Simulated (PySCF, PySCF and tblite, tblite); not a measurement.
# C7H7FO: conformers and averaged spectra, part 2 of 2

PySCF and tblite. Atoms count from 0.

## 7. Shieldings, conformer 2: PBE0/pcSseg-1

What the job is given:

```
{"job": {"xc": "PBE0", "basis": "pcSseg-1", "scf": {"max_cycle": 86}, "kind": "nmr", "pop": false}, "charge": 2, "multiplicity": 1}
C      2.690312     0.258718     0.307817
O      1.707208    -0.741642     0.184917
C      0.399675    -0.380226     0.237344
C     -0.064053     0.921626     0.403276
C     -1.425831     1.173470     0.440359
C     -2.346686     0.150983     0.315038
C     -1.866361    -1.137294     0.152315
F     -2.747050    -2.152526     0.028953
C     -0.519650    -1.422894     0.111032
H      3.645393    -0.259243     0.239514
H      2.624661     0.769905     1.273455
H      2.619081     0.993690    -0.500194
H      0.623752     1.745481     0.504308
H     -1.770485     2.188278     0.569460
H     -3.408239     0.334215     0.341027
H     -0.169325    -2.433596    -0.016419
```

Standard output:

```text
final grid: 138872 points
cycle   1  E = -444.4482008294  dE =  2.566e+00  |g| = 7.634e-01  |ddm| = 3.825e+00
cycle   2  E = -443.9352509890  dE =  5.129e-01  |g| = 1.701e+00  |ddm| = 2.095e+00
cycle   3  E = -444.5306071290  dE = -5.954e-01  |g| = 4.830e-01  |ddm| = 1.567e+00
cycle   4  E = -444.5774777304  dE = -4.687e-02  |g| = 2.507e-01  |ddm| = 5.917e-01
cycle   5  E = -444.5913582961  dE = -1.388e-02  |g| = 7.175e-02  |ddm| = 2.379e-01
cycle   6  E = -444.5921890479  dE = -8.308e-04  |g| = 4.402e-02  |ddm| = 9.053e-02
cycle   7  E = -444.5927174254  dE = -5.284e-04  |g| = 1.343e-02  |ddm| = 3.085e-02
cycle   8  E = -444.5927704249  dE = -5.300e-05  |g| = 8.044e-03  |ddm| = 1.892e-02
cycle   9  E = -444.5928044248  dE = -3.400e-05  |g| = 6.321e-03  |ddm| = 1.890e-02
cycle  10  E = -444.5928137888  dE = -9.364e-06  |g| = 4.173e-03  |ddm| = 6.051e-03
cycle  11  E = -444.5928226457  dE = -8.857e-06  |g| = 2.240e-03  |ddm| = 1.258e-02
cycle  12  E = -444.5928247678  dE = -2.122e-06  |g| = 3.417e-04  |ddm| = 6.881e-03
cycle  13  E = -444.5928247859  dE = -1.810e-08  |g| = 2.838e-04  |ddm| = 3.889e-04
cycle  14  E = -444.5928248148  dE = -2.893e-08  |g| = 5.321e-05  |ddm| = 9.291e-04
cycle  15  E = -444.5928248154  dE = -5.630e-10  |g| = 2.251e-05  |ddm| = 1.212e-04
converged SCF energy = -444.5928248154

GIAO shielding tensors (ppm)
atom      isotropic    diamagn.    paramagn.     s11        s22        s33       span
  0 C       83.627     249.491    -165.863     49.527     91.403    109.952     60.424
  1 O     -399.139     396.698    -795.837  -1041.101   -397.984    241.669   1282.770
  2 C      -13.739     260.620    -274.360   -156.613    -88.226    203.620    360.233
  3 C      111.521     259.012    -147.492    -86.151     47.243    373.470    459.621
  4 C      100.651     255.448    -154.796    -80.027      3.807    378.175    458.202
  5 C       43.981     256.881    -212.900   -120.146   -103.340    355.430    475.575
  6 C       45.079     253.334    -208.255    -89.304      8.344    216.196    305.500
  7 F      124.134     472.872    -348.738     21.529     78.453    272.421    250.892
  8 C       95.862     254.598    -158.737    -63.965     38.568    312.981    376.946
  9 H       19.297      24.191      -4.894      8.329     23.990     25.573     17.244
 10 H       22.747      26.861      -4.114     10.824     24.574     32.842     22.018
 11 H       22.734      27.881      -5.147     10.784     24.576     32.841     22.057
 12 H        3.986      31.308     -27.322    -36.421     20.543     27.837     64.258
 13 H        0.365      28.097     -27.732    -45.294     20.774     25.615     70.909
 14 H        0.995      25.924     -24.930    -40.070     17.198     25.856     65.927
 15 H        4.124      27.927     -23.803    -35.406     21.130     26.647     62.053
```

Run time: 49 s. Hardware: 1 thread of Arm Neoverse N1, shared host; peak memory 1 GiB.

This run: HOMO -18.43 eV, LUMO -17.01 eV.

The input is unsound on purpose (wrong charge), so these values are not to be used.

## 8. Averages: properties at PBE0/pcSseg-1 (faulty)

What the job is given:

```
{"job": {"study": "conf", "smiles": "COc1cccc(F)c1", "search": {"seed": 6295, "n_embed": 60, "ff_keep": 14, "window": 3.0, "nmax": 10, "temps": [200, 250, 298.15, 350, 400], "t_ref": 298.15, "order": 0.0005}, "level": {"nmr": {"xc": "PBE0", "basis": "pcSseg-1", "scf": {"max_cycle": 86}}, "alter": {"charge": 2}, "change": "wrong charge", "top": 3}, "kind": "conf"}, "charge": 2, "multiplicity": 1}
C      2.657978     0.389926    -0.195532
O      1.723728    -0.657943    -0.307770
C      0.409771    -0.379710    -0.117313
C     -0.470308    -1.458564    -0.239101
C     -1.826340    -1.280727    -0.066659
C     -2.344929    -0.029368     0.231077
C     -1.461373     1.023111     0.349437
F     -1.937812     2.253741     0.640099
C     -0.094940     0.880576     0.182979
H      2.472854     1.173890    -0.936513
H      3.630173    -0.061671    -0.384988
H      2.651631     0.826884     0.807900
H     -0.058293    -2.427333    -0.470705
H     -2.492375    -2.123976    -0.164130
H     -3.401403     0.131404     0.368515
H      0.534039     1.748703     0.291291
```

Standard output:

```text
conformer  sym    E(xTB)   E(DFT)   G(298.15 K)  weight  dipole/D
    1     Cs      0.000    0.000    0.000   0.9991    2.933
    2     Cs      0.338    4.160    4.188   0.0008    5.892

mean shielding (ppm) by class
class atoms           200 K      250 K   298.15 K      350 K      400 K
  0 C  0             81.438     81.438      81.44     81.443     81.449
  1 O  1           -359.867   -359.874   -359.899   -359.959   -360.062
  2 C  2            -54.175    -54.167    -54.142     -54.08    -53.974
  3 C  3            -17.029    -17.004    -16.923    -16.725    -16.389
  4 C  4              9.496      9.514      9.571      9.711       9.95
  5 C  5            -38.712    -38.696    -38.644    -38.517      -38.3
  6 C  6              -30.7    -30.685    -30.638    -30.521    -30.323
  7 F  7             82.452      82.46     82.486      82.55     82.659
  8 C  8             42.234     42.244     42.278     42.361     42.501
  9 H  9,10,11        25.72     25.719     25.716      25.71     25.699
 10 H  12             30.69     30.684     30.668     30.627     30.557
 11 H  13            30.886      30.88     30.861     30.814     30.734
 12 H  14            29.669     29.664     29.646     29.601     29.526
 13 H  15            30.145      30.14     30.124     30.084     30.016
```

Wall time 98 s (1 thread of Arm Neoverse N1, shared host). This counts the runs that the step sums up.

These numbers rest on a deliberate fault (wrong charge) and serve as a test alone.

Against the first level, at 298 K (shifts, ppm; largest changes first):

| atoms | PBE0/pcSseg-1 | PBE0/pcSseg-1 (faulty) | change |
| --- | --- | --- | --- |
| O1 | 108.5 | 696.0 | +587.4 |
| F7 | -114.4 | 88.5 | +202.9 |
| C5 | 112.5 | 225.6 | +113.1 |
| C3 | 114.3 | 203.8 | +89.6 |
| C2 | 168.2 | 241.1 | +72.8 |
| C0 | 56.0 | 105.5 | +49.5 |
| C6 | 173.9 | 217.6 | +43.6 |
| C4 | 135.7 | 177.4 | +41.7 |
| C8 | 105.2 | 144.6 | +39.4 |
| H13 | 7.53 | 0.86 | -6.67 |

Times: 88 s and 98 s.

## 9. Results

The summary covers parts 1 to 2.

| quantity | value |
| --- | --- |
| conformers | 2; the first in weight is no. 1 (Cs), 59 % at 298 K |
| root-mean-square dipole | 2.28 D |
| averaged 13C shifts (PBE0/pcSseg-1) | 173.9, 168.2, 135.7, 114.3, 112.5, 105.2, 56.0 ppm |
| averaged 1H shifts (PBE0/pcSseg-1) | 7.53, 6.90, 6.80, 6.70, 3.92 ppm |
| averaged 19F shifts (PBE0/pcSseg-1) | -114.4 ppm |

In words: Conformer 1 leads with 59 % at 298 K, and its share goes from 62 % at 200 K to 57 % at 400 K. Among conformers over 5 %, C3 differs by 11.0 ppm, while the average moves by 0.6 ppm from 200 to 400 K. The level with a deliberate fault (wrong charge) differs from the sound values by up to 587.4 ppm.
